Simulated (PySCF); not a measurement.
# C₄H₉NO₂Si: runs on many settings, part 3 of 3

PySCF 2.14.0. Atoms count from 0. The steps go on from the part before.

## 7. Side by side: NMR shifts

Shifts (ppm) of some atoms, chosen among heavy atoms and hydrogens apart, means over like atoms, with basis size and wall time:

```
          run     C6   H11    H8    O4    O1    Si2     N7  functions     time
PBE0/pcSseg-1  121.7  5.02  3.81  36.4  20.8  -17.9  307.4        188     38 s
 PBE0/IGLO-II  120.2  5.47  3.72  39.2  26.4  -21.0  299.7        243  1.8 min
```

## 8. Side by side: spin-spin couplings

Couplings (Hz), each a mean over the pairs like the one named, with basis size and wall time:

```
           run  Si2–H11  C5–H15  C5–H16  C0–H8  C3–H12  C5–C6  Si2–C3  functions     time
PBE0/6-31++G**   -198.0   168.7   168.5  153.9   135.2   91.8   -67.9        202  1.8 min
B3LYP/pcSseg-1   -228.9   162.1   160.1  149.0   134.3   90.3   -79.5        188     75 s
 PBE0/6-311G**   -204.7   135.5   133.0  128.7   113.5   77.7   -63.8        206     83 s
```

## 9. Results

The summary covers parts 1 to 3.

| quantity | value |
| --- | --- |
| ¹³C shifts against TMS (PBE0/pcSseg-1) | 121.7, 51.5, 50.2, -1.5 ppm |
| ¹H shifts against TMS (PBE0/pcSseg-1, means over atoms taken as alike) | 5.02, 4.77, 4.44, 3.81, 0.18 ppm |
| ¹⁷O shifts against H2O (PBE0/pcSseg-1) | 36.4, 20.8 ppm |
| ²⁹Si shifts against TMS (PBE0/pcSseg-1) | -17.9 ppm |
| ¹⁵N shifts against NH3 (PBE0/pcSseg-1) | 307.4 ppm |
| largest coupling of the table (PBE0/6-31++G**) | ¹J(Si,H) Si2–H11, -198.0 Hz |
| range of the shift of N7 | 299.7 to 307.4 ppm |
| range of J(Si2,H11), mean over like pairs | -228.9 to -198.0 Hz |

In words: Single values in the summary come from the first sound run of each kind (PBE0/pcSseg-1; PBE0/6-31++G**), which need not be the best level. C6 (nitrile carbon) lies farthest downfield among carbon, at 121.7 ppm; this is the usual window of a C≡N carbon, which has no attached hydrogen. At PBE0/pcSseg-1: Shielding is most anisotropic at N7 (span 493 ppm, paramagnetic term -379 ppm). In the run at PBE0/6-31++G**, the largest coupling of the table is Si2–H11, -198.0 Hz, of which the Fermi-contact term gives -198.1 Hz. Couplings across rotatable bonds belong to this one conformer; where others are populated, the observed values are averages. In ppm, N7 moves most: its shift spreads over 7.7 ppm, from 299.7 (PBE0/IGLO-II) to 307.4 (PBE0/pcSseg-1). The coupling Si2–H11, as a mean over pairs of its kind, runs from -228.9 Hz (B3LYP/pcSseg-1) to -198.0 Hz (PBE0/6-31++G**). Couplings from bases without tight functions are rough.

Wall-clock times with 17 atoms in the input: PBE0/pcSseg-1 NMR shielding, 38 s; B3LYP/pcSseg-1 indirect spin-spin coupling, 75 s; PBE0/6-311G** indirect spin-spin coupling, 83 s; PBE0/IGLO-II NMR shielding, 1.8 min; PBE0/6-31++G** indirect spin-spin coupling, 1.8 min. They ran on one thread of Arm Neoverse N1. Each time covers all that its run computed. The hosts were shared with other jobs.
